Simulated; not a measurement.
# Pd: a trial structure relaxed

Where does Pd go from the start given, diamond type (Fd-3m, No. 227)?

Method: DFT r2SCAN, scalar-relativistic, plane waves, PAW.

**1. The structure to begin with**

Symmetry: Fd-3m, No. 227, cubic system. Conventional cell: a = 5.160 Å, b = 5.160 Å, c = 5.160 Å, α = 90.00°, β = 90.00°, γ = 90.00°. Pd (site symmetry -43m) is surrounded by 4 Pd at 2.23 Å.

Coordinates:

```cif
data_structure
_symmetry_space_group_name_H-M 'Fd-3m:1'
_symmetry_Int_Tables_number 227
_cell_length_a 5.1595
_cell_length_b 5.1595
_cell_length_c 5.1595
_cell_angle_alpha 90.000
_cell_angle_beta 90.000
_cell_angle_gamma 90.000
_cell_volume 137.35
loop_
_atom_site_label
_atom_site_type_symbol
_atom_site_symmetry_multiplicity
_atom_site_Wyckoff_symbol
_atom_site_fract_x
_atom_site_fract_y
_atom_site_fract_z
_atom_site_occupancy
Pd1 Pd 8 a 0.50000 0.00000 0.50000 1
```

(A quick probe on a coarse mesh, which set the mesh and smearing, is not shown.)

**3. A loose first relaxation**

The input, input.yaml:

```yaml
crystal:
  lattice:
    - [0.0, 2.5797633767, 2.5797633767]
    - [2.5797633767, 0.0, 2.5797633767]
    - [2.5797633767, 2.5797633767, 0.0]
  atoms:
    - { symbol: Pd, position: [0.5, 0.5, 0.5] }
    - { symbol: Pd, position: [0.75, 0.75, 0.75] }
basis:
  ecutwfc: 500
kpoints:
  mp_grid: { grid: [6, 6, 6] }
hamiltonian:
  xc: r2scan
scf:
  occupations: { method: gaussian, width: 0.1 }
  lower_state_search: "off"
output:
  forces: true
  stress: true
  eigenvalues: true
relax:
  adjacent_minimum: "off"
  f_tol: 0.04
  max_steps: 70
  cell: { stress_tol: 0.4 }
```

Further runs follow: relaxing cell and atoms.

Q: Predict the outcome of this session.

As calculated:

```
           quantity                                                                      value
cell (conventional)  a = 5.737 Å, b = 5.737 Å, c = 5.737 Å, α = 90.00°, β = 90.00°, γ = 90.00°
        space group                                                            Fd-3m (No. 227)
             volume                                                              23.60 Å³/atom
    gap on the mesh                                                               none (metal)
```

The space group stayed Fd-3m, and the volume went from 17.17 to 23.60 Å³/atom.

Wall time of the runs with 2 atoms in the input: r2SCAN single point, 1.7 s; r2SCAN cell relaxation (2 runs), 12 to 19 s each. They ran on one thread (processor not recorded). Each time covers all that its run computed. The program was a development build.
